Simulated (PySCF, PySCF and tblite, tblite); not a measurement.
# C₆H₁₀O₂Se: conformers and averaged spectra, part 4 of 4

PySCF and tblite. Atoms count from 0.

## (19) Shieldings, conformer 2: CAM-B3LYP/cc-pVDZ

Job settings and geometry (Å):

```
{"job": {"xc": "CAM-B3LYP", "basis": "cc-pVDZ", "kind": "nmr", "pop": false}, "charge": 0, "multiplicity": 1}
C      2.802021     0.594303     0.751488
C      1.773275     0.176347    -0.263874
O      1.913344     0.220028    -1.457280
O      0.668871    -0.277787     0.337469
C     -0.393851    -0.742495    -0.497797
C     -1.254528     0.430412    -0.964732
C     -1.893862     1.043399     0.267805
Se    -2.436319    -0.480452     1.404130
C     -1.260374    -1.660217     0.343007
H      3.314324     1.487352     0.404901
H      3.536279    -0.203379     0.848369
H      2.332373     0.765601     1.714784
H      0.043130    -1.270420    -1.355624
H     -2.016169     0.047237    -1.645650
H     -0.645798     1.162936    -1.496845
H     -2.770283     1.645675     0.034756
H     -1.180596     1.641224     0.836111
H     -0.662103    -2.270275     1.017239
H     -1.879534    -2.300238    -0.285717
```

Log:

```text
coarse grid: 73496 points
cycle   1  E = -2786.4195143977  dE =  7.968e-01  |g| = 9.416e-01  |ddm| = 7.859e+00
cycle   2  E = -2786.2611251153  dE =  1.584e-01  |g| = 1.369e+00  |ddm| = 2.813e+00
cycle   3  E = -2786.5947197459  dE = -3.336e-01  |g| = 1.755e-01  |ddm| = 1.636e+00
cycle   4  E = -2786.5997637182  dE = -5.044e-03  |g| = 7.703e-02  |ddm| = 2.846e-01
cycle   5  E = -2786.6008059704  dE = -1.042e-03  |g| = 1.467e-02  |ddm| = 9.645e-02
cycle   6  E = -2786.6008556028  dE = -4.963e-05  |g| = 4.120e-03  |ddm| = 3.026e-02
cycle   7  E = -2786.6008600282  dE = -4.425e-06  |g| = 9.989e-04  |ddm| = 8.714e-03
final grid: 156464 points
cycle   8  E = -2786.6008742588  dE = -1.687e-07  |g| = 9.900e-04  |ddm| = 3.790e-03
cycle   9  E = -2786.6008741480  dE =  1.109e-07  |g| = 1.310e-03  |ddm| = 3.022e-03
cycle  10  E = -2786.6008744781  dE = -3.302e-07  |g| = 1.513e-04  |ddm| = 1.645e-03
cycle  11  E = -2786.6008744833  dE = -5.146e-09  |g| = 5.619e-05  |ddm| = 2.581e-04
cycle  12  E = -2786.6008744841  dE = -7.649e-10  |g| = 2.056e-05  |ddm| = 1.117e-04
converged SCF energy = -2786.6008744841

GIAO shielding tensors (ppm)
atom      isotropic    diamagn.    paramagn.     s11        s22        s33       span
  0 C      176.933     249.359     -72.426    154.663    171.969    204.166     49.503
  1 C       30.472     254.424    -223.952    -63.469     63.364     91.521    154.990
  2 O      -67.865     404.795    -472.660   -341.619   -188.585    326.610    668.229
  3 O      132.945     396.833    -263.888    -26.236    193.031    232.041    258.278
  4 C      120.439     246.267    -125.828     97.393    125.567    138.358     40.964
  5 C      158.843     248.541     -89.698    137.484    163.476    175.569     38.086
  6 C      167.749     245.942     -78.193    130.680    179.216    193.351     62.671
  7 Se    1699.825    2995.740   -1295.915   1256.015   1511.625   2331.836   1075.821
  8 C      160.871     247.060     -86.189    128.664    164.687    189.261     60.597
  9 H       29.980      27.467       2.513     26.453     27.995     35.493      9.040
 10 H       29.752      27.026       2.726     26.936     27.478     34.842      7.906
 11 H       29.961      31.904      -1.943     25.134     31.367     33.382      8.248
 12 H       26.354      33.576      -7.223     22.338     26.383     30.340      8.002
 13 H       30.318      30.841      -0.523     25.695     27.534     37.726     12.031
 14 H       29.277      33.444      -4.167     23.920     28.158     35.753     11.832
 15 H       29.197      28.832       0.365     23.323     26.668     37.600     14.276
 16 H       28.877      32.774      -3.897     24.280     25.812     36.539     12.259
 17 H       29.066      31.018      -1.952     24.159     26.549     36.489     12.329
 18 H       28.881      29.724      -0.843     22.429     26.858     37.357     14.929
```

It took 49 s on 1 thread of Arm Neoverse V2, shared host; peak memory 1 GiB.

This run: HOMO -7.19 eV, LUMO 1.64 eV; dipole 0.53 D.

## (20) Shieldings, conformer 3: CAM-B3LYP/cc-pVDZ

Job settings and geometry (Å):

```
{"job": {"xc": "CAM-B3LYP", "basis": "cc-pVDZ", "kind": "nmr", "pop": false}, "charge": 0, "multiplicity": 1}
C      3.075421    -0.858315     0.434977
C      1.860766    -0.374970    -0.309534
O      1.873834     0.211764    -1.357843
O      0.739774    -0.677115     0.360335
C     -0.497755    -0.270339    -0.224092
C     -0.805815     1.203212     0.048625
C     -2.203468     1.467220    -0.469990
Se    -3.275500    -0.120376     0.041824
C     -1.607758    -1.103518     0.396044
H      3.846884    -1.143170    -0.274390
H      2.815064    -1.690223     1.081567
H      3.454651    -0.040558     1.045256
H     -0.441947    -0.431002    -1.308756
H     -0.076011     1.843650    -0.448811
H     -0.752049     1.375569     1.126124
H     -2.222954     1.542275    -1.557957
H     -2.658078     2.355815    -0.035649
H     -1.462400    -1.177465     1.475032
H     -1.672463    -2.103204    -0.030224
```

Log:

```text
coarse grid: 73496 points
cycle   1  E = -2786.4217414980  dE =  7.835e-01  |g| = 9.364e-01  |ddm| = 7.865e+00
cycle   2  E = -2786.2581451628  dE =  1.636e-01  |g| = 1.373e+00  |ddm| = 2.791e+00
cycle   3  E = -2786.5941393819  dE = -3.360e-01  |g| = 1.769e-01  |ddm| = 1.637e+00
cycle   4  E = -2786.5992094450  dE = -5.070e-03  |g| = 7.576e-02  |ddm| = 2.792e-01
cycle   5  E = -2786.6002196790  dE = -1.010e-03  |g| = 1.482e-02  |ddm| = 9.728e-02
cycle   6  E = -2786.6002701696  dE = -5.049e-05  |g| = 4.042e-03  |ddm| = 3.048e-02
cycle   7  E = -2786.6002745212  dE = -4.352e-06  |g| = 1.021e-03  |ddm| = 8.540e-03
final grid: 156464 points
cycle   8  E = -2786.6002992409  dE = -1.588e-07  |g| = 9.951e-04  |ddm| = 3.635e-03
cycle   9  E = -2786.6002991298  dE =  1.112e-07  |g| = 1.320e-03  |ddm| = 3.090e-03
cycle  10  E = -2786.6002994667  dE = -3.369e-07  |g| = 1.568e-04  |ddm| = 1.667e-03
cycle  11  E = -2786.6002994722  dE = -5.509e-09  |g| = 5.476e-05  |ddm| = 2.640e-04
cycle  12  E = -2786.6002994730  dE = -7.622e-10  |g| = 2.090e-05  |ddm| = 1.130e-04
converged SCF energy = -2786.6002994730

GIAO shielding tensors (ppm)
atom      isotropic    diamagn.    paramagn.     s11        s22        s33       span
  0 C      176.869     248.992     -72.122    154.441    171.666    204.501     50.059
  1 C       30.090     254.261    -224.170    -63.788     62.680     91.379    155.167
  2 O      -68.123     405.243    -473.366   -342.410   -183.326    321.368    663.778
  3 O      131.124     397.393    -266.269    -21.296    189.117    225.551    246.847
  4 C      120.338     247.393    -127.054     77.327    120.891    162.797     85.470
  5 C      161.385     249.050     -87.665    135.148    171.640    177.368     42.220
  6 C      170.882     244.990     -74.108    139.384    181.188    192.074     52.690
  7 Se    1746.427    2994.939   -1248.512   1369.703   1502.930   2366.648    996.945
  8 C      164.664     246.562     -81.899    128.502    174.141    191.348     62.846
  9 H       30.010      25.982       4.028     26.193     28.220     35.617      9.424
 10 H       29.953      30.400      -0.447     25.386     30.572     33.901      8.515
 11 H       29.766      28.971       0.795     26.861     28.084     34.352      7.491
 12 H       26.858      35.316      -8.458     23.030     26.788     30.757      7.727
 13 H       29.209      33.673      -4.464     23.745     28.837     35.044     11.299
 14 H       30.410      33.407      -2.997     26.229     29.179     35.823      9.594
 15 H       28.990      30.239      -1.248     23.069     26.771     37.132     14.063
 16 H       29.305      28.308       0.997     23.644     26.731     37.539     13.895
 17 H       28.989      31.668      -2.679     23.030     27.731     36.204     13.174
 18 H       29.136      30.437      -1.302     23.514     27.361     36.532     13.018
```

Run time: 49 s. Hardware: 1 thread of Arm Neoverse V2, shared host; peak memory 1.1 GiB.

Key values: HOMO -7.30 eV, LUMO 1.47 eV; dipole 1.79 D.

## (21) Shieldings, conformer 4: CAM-B3LYP/cc-pVDZ

Job settings and geometry (Å):

```
{"job": {"xc": "CAM-B3LYP", "basis": "cc-pVDZ", "kind": "nmr", "pop": false}, "charge": 0, "multiplicity": 1}
C     -3.196043     0.264196    -0.464523
C     -1.961761     0.292894     0.395012
O     -1.945923     0.427069     1.588380
O     -0.857910     0.136954    -0.350405
C      0.394328     0.129871     0.333857
C      1.510870     0.423536    -0.663460
C      2.822600     0.279622     0.080168
Se     2.611408    -1.314205     1.241182
C      0.667622    -1.234753     0.956868
H     -3.556137    -0.761772    -0.517669
H     -2.964789     0.607450    -1.467880
H     -3.969064     0.877948    -0.011847
H      0.368536     0.895168     1.120571
H      1.403599     1.424603    -1.082723
H      1.443372    -0.301758    -1.476528
H      3.016218     1.136311     0.727147
H      3.672394     0.125643    -0.582397
H      0.382469    -2.030993     0.265926
H      0.148408    -1.368535     1.904674
```

Log:

```text
coarse grid: 73496 points
cycle   1  E = -2786.4209072077  dE =  7.844e-01  |g| = 9.377e-01  |ddm| = 7.866e+00
cycle   2  E = -2786.2549872748  dE =  1.659e-01  |g| = 1.378e+00  |ddm| = 2.808e+00
cycle   3  E = -2786.5941708442  dE = -3.392e-01  |g| = 1.771e-01  |ddm| = 1.646e+00
cycle   4  E = -2786.5992248130  dE = -5.054e-03  |g| = 7.613e-02  |ddm| = 2.796e-01
cycle   5  E = -2786.6002478495  dE = -1.023e-03  |g| = 1.457e-02  |ddm| = 9.799e-02
cycle   6  E = -2786.6002968792  dE = -4.903e-05  |g| = 3.993e-03  |ddm| = 3.021e-02
cycle   7  E = -2786.6003011358  dE = -4.257e-06  |g| = 9.813e-04  |ddm| = 8.395e-03
final grid: 156464 points
cycle   8  E = -2786.6003117247  dE = -1.715e-07  |g| = 9.654e-04  |ddm| = 3.879e-03
cycle   9  E = -2786.6003115976  dE =  1.271e-07  |g| = 1.343e-03  |ddm| = 2.932e-03
cycle  10  E = -2786.6003119300  dE = -3.324e-07  |g| = 1.616e-04  |ddm| = 1.616e-03
cycle  11  E = -2786.6003119360  dE = -5.931e-09  |g| = 5.054e-05  |ddm| = 2.731e-04
cycle  12  E = -2786.6003119366  dE = -6.803e-10  |g| = 2.125e-05  |ddm| = 1.121e-04
converged SCF energy = -2786.6003119366

GIAO shielding tensors (ppm)
atom      isotropic    diamagn.    paramagn.     s11        s22        s33       span
  0 C      176.912     248.938     -72.025    154.565    171.613    204.560     49.995
  1 C       30.292     253.793    -223.501    -64.073     63.404     91.546    155.618
  2 O      -70.549     404.514    -475.062   -345.537   -184.846    318.736    664.273
  3 O      129.407     397.013    -267.606    -19.915    185.764    222.371    242.286
  4 C      120.551     246.956    -126.404     77.924    121.528    162.202     84.278
  5 C      160.251     247.615     -87.364    133.238    171.346    176.168     42.930
  6 C      172.086     245.269     -73.183    143.137    181.121    192.000     48.864
  7 Se    1732.019    2995.261   -1263.242   1321.316   1504.410   2370.331   1049.014
  8 C      165.230     247.986     -82.756    128.896    174.461    192.332     63.436
  9 H       29.763      28.532       1.230     26.787     28.203     34.297      7.510
 10 H       29.959      31.072      -1.113     25.419     30.498     33.961      8.542
 11 H       30.033      25.828       4.206     26.150     28.277     35.673      9.524
 12 H       26.804      35.334      -8.530     23.206     26.697     30.507      7.301
 13 H       29.688      31.767      -2.078     24.626     27.860     36.579     11.954
 14 H       29.902      32.776      -2.874     25.829     28.496     35.380      9.552
 15 H       29.035      29.881      -0.847     23.104     26.733     37.267     14.163
 16 H       29.313      27.943       1.370     23.802     26.603     37.535     13.733
 17 H       29.431      32.749      -3.318     23.149     28.805     36.338     13.190
 18 H       28.651      32.000      -3.350     22.617     28.159     35.176     12.559
```

It took 49 s on 1 thread of Arm Neoverse V2, shared host; peak memory 1 GiB.

Key values: HOMO -7.26 eV, LUMO 1.49 eV; dipole 2.67 D.

## (22) Averages: properties at CAM-B3LYP/cc-pVDZ

Job settings and geometry (Å):

```
{"job": {"study": "conf", "smiles": "CC(=O)O[C@@H]1CC[Se]C1", "search": {"seed": 7582, "n_embed": 150, "ff_keep": 22, "window": 5.0, "nmax": 10, "temps": [298.15, 320, 350, 450, 600], "t_ref": 298.15, "order": 0.0005, "w0": 200.0}, "level": {"nmr": {"xc": "CAM-B3LYP", "basis": "cc-pVDZ"}, "change": "CAM-B3LYP/cc-pVDZ", "top": 4}, "kind": "conf"}, "charge": 0, "multiplicity": 1}
C      2.804444     0.635627    -0.797438
C      1.787662    -0.413603    -0.440370
O      2.027986    -1.568084    -0.207826
O      0.556616     0.110823    -0.405048
C     -0.513205    -0.754365    -0.022309
C     -1.808899    -0.132336    -0.529281
C     -2.008957     1.174189     0.219304
Se    -1.468984     0.819655     2.088628
C     -0.600486    -0.848546     1.493165
H      3.171790     1.084318     0.124005
H      2.349215     1.410525    -1.406044
H      3.640076     0.174570    -1.315172
H     -0.330236    -1.747678    -0.453018
H     -2.627355    -0.824055    -0.325116
H     -1.755765     0.046174    -1.603869
H     -3.042690     1.515818     0.205083
H     -1.357334     1.956967    -0.168439
H      0.383233    -0.935378     1.951821
H     -1.216913    -1.695372     1.796159
```

Log:

```text
conformer  sym    E(xTB)   E(DFT)   G(298.15 K)  weight  dipole/D
    1     C1      0.000    0.000    0.000   0.4475    1.931
    2     C1      0.071    0.162    0.164   0.3395    0.526
    3     C1      0.296    0.871    0.865   0.1039    1.787
    4     C1      0.424    0.855    0.836   0.1092    2.665

mean shielding (ppm) by class
class atoms        298.15 K      320 K      350 K      450 K      600 K
  0 C  0            176.773    176.777    176.781    176.792    176.801
  1 C  1              30.36     30.357     30.353     30.344     30.335
  2 O  2            -69.899    -69.874    -69.844    -69.775    -69.716
  3 O  3            132.995    132.935    132.861    132.675    132.503
  4 C  4            120.832    120.821    120.808    120.775    120.746
  5 C  5             159.52    159.544    159.573    159.648    159.719
  6 C  6            168.031    168.104    168.195    168.424    168.636
  7 Se 7           1723.397    1723.58   1723.818   1724.483   1725.156
  8 C  8            161.118      161.2      161.3    161.555     161.79
  9 H  9,10,11       29.903     29.903     29.903     29.904     29.905
 10 H  12            26.408     26.417     26.428     26.456     26.481
 11 H  13            30.085     30.073     30.058     30.019     29.983
 12 H  14            29.623     29.633     29.644     29.674     29.702
 13 H  15            29.116     29.114     29.112     29.106     29.101
 14 H  16            28.861     28.871     28.883     28.914     28.942
 15 H  17            29.034     29.039     29.044     29.056     29.068
 16 H  18            28.919     28.918     28.917     28.914     28.912
```

It took 3.3 min on 1 thread of Arm Neoverse V2, shared host. This counts the runs that the step sums up.

Against the first level, at 298 K (shieldings, ppm; largest changes first):

| atoms | KT3/6-31G* | CAM-B3LYP/cc-pVDZ | change |
| --- | --- | --- | --- |
| O2 | -36.3 | -69.9 | -33.6 |
| C1 | 44.1 | 30.4 | -13.7 |
| O3 | 123.7 | 133.0 | +9.3 |
| C6 | 161.4 | 168.0 | +6.7 |
| C8 | 155.9 | 161.1 | +5.2 |
| C0 | 173.0 | 176.8 | +3.8 |
| C5 | 155.8 | 159.5 | +3.7 |
| C4 | 118.4 | 120.8 | +2.4 |
| Se7 | 1722 | 1723 | +1 |
| H9, H10, H11 | 30.66 | 29.90 | -0.76 |

Weights: from PBE0/def2-SVP energies 1: 46 %, 2: 33 %, 3: 10 %, 4: 11 %, 5: 0 %, 6: 0 %; from CAM-B3LYP/cc-pVDZ energies 1: 45 %, 2: 34 %, 3: 10 %, 4: 11 % (with a dispersion term where the level has one and the same thermal terms, so they don't follow from the SCF energies alone). Times: 6 min and 3.3 min.

## (23) Results

The summary covers parts 1 to 4.

```
                        quantity                                                value
                      conformers  6; the first in weight is no. 1 (C1), 46 % at 298 K
         root-mean-square dipole                                               1.73 D
averaged ¹³C shifts (KT3/6-31G*)              148.9, 74.6, 37.2, 37.1, 31.7, 20.0 ppm
 averaged ¹H shifts (KT3/6-31G*)   5.62, 3.20, 3.13, 3.04, 2.92, 2.40, 1.95, 1.90 ppm
```

What this shows: At 298 K conformer 1 holds 46 % of the ensemble (46 % at 298 K, 35 % at 600 K). Among conformers over 5 %, H14 differs by 1.08 ppm, while the average moves by 0.05 ppm from 298 to 600 K. Spin-orbit coupling is left out, which matters at and beside the heavy atoms. Between KT3/6-31G* and CAM-B3LYP/cc-pVDZ, O2 changes most, by 33.6 ppm of raw shielding; the energies behind both averages, dispersion terms included where typed, rank the same conformer first.
